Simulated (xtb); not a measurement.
# C2H5AlClN (SMILES C#[C][AlH-]([NH3+])[Cl]): GFN1-xTB

Aim: the vertical singlet–triplet gap of C2H5AlClN at GFN1-xTB, from 2 runs. 

The calculation is run with xtb 6.7.1.

18 further runs of the same task are left out: 18 set aside as unsound or not needed.

## Step 1: The structure to begin with

C2H5AlClN has 10 atoms, charge 0, and is taken as a singlet. As SMILES, `C#[C][AlH-]([NH3+])[Cl]`. The shape comes from GFN2-xTB, which is rough for such elements, and wasn't checked as a minimum.

Bond lengths: C1–C2 1.211 Å, C2–Al3 1.960 Å, Al3–N4 2.087 Å, Al3–Cl5 2.043 Å, C1–H6 1.056 Å, Al3–H7 1.546 Å, N4–H8 1.017 Å, N4–H9 1.018 Å, N4–H10 1.016 Å. Some angles: C1–C2–Al3 174.4°, C2–Al3–N4 95.8°, C2–Al3–Cl5 118.8°, N4–Al3–Cl5 102.6°, C2–C1–H6 178.8°, C2–Al3–H7 118.9°, N4–Al3–H7 97.8°, Cl5–Al3–H7 115.6°, Al3–N4–H8 114.2°, Al3–N4–H9 109.5°.

## Step 2: Energy and gradient at GFN1-xTB

input.xyz

```xyz
10
start
C     -2.070020     1.508700     0.727810
C     -1.050660     1.083990     0.231460
Al     0.626540     0.571090    -0.643930
N      0.722970    -1.339030     0.191680
Cl     0.609310     0.179530    -2.649310
H     -2.959590     1.862200     1.173890
H      1.959650     1.113030    -0.080270
H      1.546800    -1.871450    -0.078210
H     -0.104780    -1.868400    -0.075780
H      0.719780    -1.239650     1.202650
```

Command:

```bash
$ xtb input.xyz --json --grad --gfn 1 -c 0 > input.out 2> xtb.err
```

The log of the run, cut to the lines that bear on the results:

```text
* xtb version 6.7.1
[...]
          :  # basis functions                  42          :
[...]
          :  # electrons                        28          :
[...]
          :  Hamiltonian                  GFN1-xTB          :
[...]
          :  net charge                          0          :
          :  unpaired electrons                  0          :
[...]
   *** convergence criteria satisfied after 10 iterations ***
[...]
         ::                     SUMMARY                     ::
         :::::::::::::::::::::::::::::::::::::::::::::::::::::
         :: total energy             -15.712769653418 Eh    ::
         :: gradient norm              0.037524743466 Eh/a0 ::
         :: HOMO-LUMO gap              6.307944078361 eV    ::
         ::.................................................::
         :: SCC energy               -15.911107776395 Eh    ::
         :: -> electrostatic           0.022183866897 Eh    ::
         :: repulsion energy           0.201964866777 Eh    ::
         :: dispersion energy         -0.003626743800 Eh    ::
         :: halogen bond corr.         0.000000000000 Eh    ::
         :: add. restraining           0.000000000000 Eh    ::
         :: total charge              -0.000000000000 e     ::
         :::::::::::::::::::::::::::::::::::::::::::::::::::::
[...]
        14        2.0000           -0.4307802             -11.7221 (HOMO)
        15                         -0.1989675              -5.4142 (LUMO)
[...]
     #   Z sym  total        # sym  WBO       # sym  WBO       # sym  WBO
 ---------------------------------------------------------------------------
     1   6 C    3.988 --     2 C    2.862     6 H    0.966     3 Al   0.131
     2   6 C    3.880 --     1 C    2.862     3 Al   0.914
     3  13 Al   3.568 --     5 Cl   1.211     2 C    0.914     7 H    0.866
                             4 N    0.393     1 C    0.131
     4   7 N    3.235 --     8 H    0.934    10 H    0.933     9 H    0.933
                             3 Al   0.393
     5  17 Cl   1.307 --     3 Al   1.211
     6   1 H    0.994 --     1 C    0.966
     7   1 H    0.982 --     3 Al   0.866
     8   1 H    0.952 --     4 N    0.934
     9   1 H    0.954 --     4 N    0.933
    10   1 H    0.955 --     4 N    0.933
 ---------------------------------------------------------------------------
[...]
          | TOTAL ENERGY              -15.712769653418 Eh   |
          | GRADIENT NORM               0.037524743466 Eh/α |
          | HOMO-LUMO GAP               6.307944078361 eV   |
           -------------------------------------------------
[...]
```

Standard error:

```text
normal termination of xtb
```

Wall time 0.072 s (1 thread of Intel Xeon Platinum 8175M at 2.50GHz (Skylake/Cascade Lake), shared host).

## Step 3: The triplet at the same level

coord

```
$coord angs
    -2.0700200     1.5087000     0.7278100  C
    -1.0506600     1.0839900     0.2314600  C
     0.6265400     0.5710900    -0.6439300  Al
     0.7229700    -1.3390300     0.1916800  N
     0.6093100     0.1795300    -2.6493100  Cl
    -2.9595900     1.8622000     1.1738900  H
     1.9596500     1.1130300    -0.0802700  H
     1.5468000    -1.8714500    -0.0782100  H
    -0.1047800    -1.8684000    -0.0757800  H
     0.7197800    -1.2396500     1.2026500  H
$end
```

Command:

```bash
$ xtb --json --uhf 2 --grad --gfn 1 --parallel 1 -- coord > out.txt
```

The log of the run, cut to the lines that bear on the results:

```text
* xtb version 6.7.1
[...]
          :  # basis functions                  42          :
[...]
          :  # electrons                        28          :
[...]
          :  Hamiltonian                  GFN1-xTB          :
[...]
          :  net charge                          0          :
          :  unpaired electrons                  2          :
[...]
   *** convergence criteria satisfied after 20 iterations ***
[...]
         ::                     SUMMARY                     ::
         :::::::::::::::::::::::::::::::::::::::::::::::::::::
         :: total energy             -15.476990963489 Eh    ::
         :: gradient norm              0.285730318498 Eh/a0 ::
         :: HOMO-LUMO gap              0.252676170127 eV    ::
         ::.................................................::
         :: SCC energy               -15.675329086466 Eh    ::
         :: -> electrostatic           0.017870447937 Eh    ::
         :: repulsion energy           0.201964866777 Eh    ::
         :: dispersion energy         -0.003626743800 Eh    ::
         :: halogen bond corr.         0.000000000000 Eh    ::
         :: add. restraining           0.000000000000 Eh    ::
         :: total charge               0.000000000000 e     ::
         :::::::::::::::::::::::::::::::::::::::::::::::::::::
[...]
        15        0.9925           -0.1972539              -5.3676 (HOMO)
        16        0.0075           -0.1879682              -5.1149 (LUMO)
[...]
          | TOTAL ENERGY              -15.476990963489 Eh   |
          | GRADIENT NORM               0.285730318498 Eh/α |
          | HOMO-LUMO GAP               0.252676170127 eV   |
           -------------------------------------------------
[...]
```

Standard error:

```text
normal termination of xtb
```

Wall time 0.092 s (1 thread of Intel Xeon Platinum 8175M at 2.50GHz (Skylake/Cascade Lake), shared host).

## Step 4: What came out

At GFN1-xTB:

| quantity | value |
| --- | --- |
| singlet: total energy | -15.71277 Eh |
| singlet: dipole moment | 6.50 D |
| singlet: HOMO energy | -11.72 eV |
| singlet: LUMO energy | -5.41 eV |
| singlet: HOMO–LUMO gap | 6.31 eV |
| singlet: dispersion energy | -9.52 kJ/mol |
| singlet: largest force on an atom | 1.376 eV/Å |
| triplet: total energy | -15.47699 Eh |
| triplet: dipole moment | 6.16 D |
| triplet: HOMO energy (partly filled) | -5.37 eV |
| triplet: LUMO energy | -5.11 eV |
| triplet: dispersion energy | -9.52 kJ/mol |
| triplet: largest force on an atom | 10.635 eV/Å |
| vertical energy of the triplet above the singlet | 6.416 eV |

In words: The method runs without spin polarisation, so open shells lack the exchange term that lowers high spin: such gaps come out too high and can have the wrong sign. The largest force (singlet) is 1.38 eV/Å: the shape isn't a stationary point for this species at this level. At this shape the triplet lies 6.42 eV (619 kJ/mol) above the singlet. Mulliken charges (singlet) run from -0.43 on N4 to +0.30 on Al3. Mulliken charges (triplet) run from -0.42 on N4 to +0.26 on Al3.
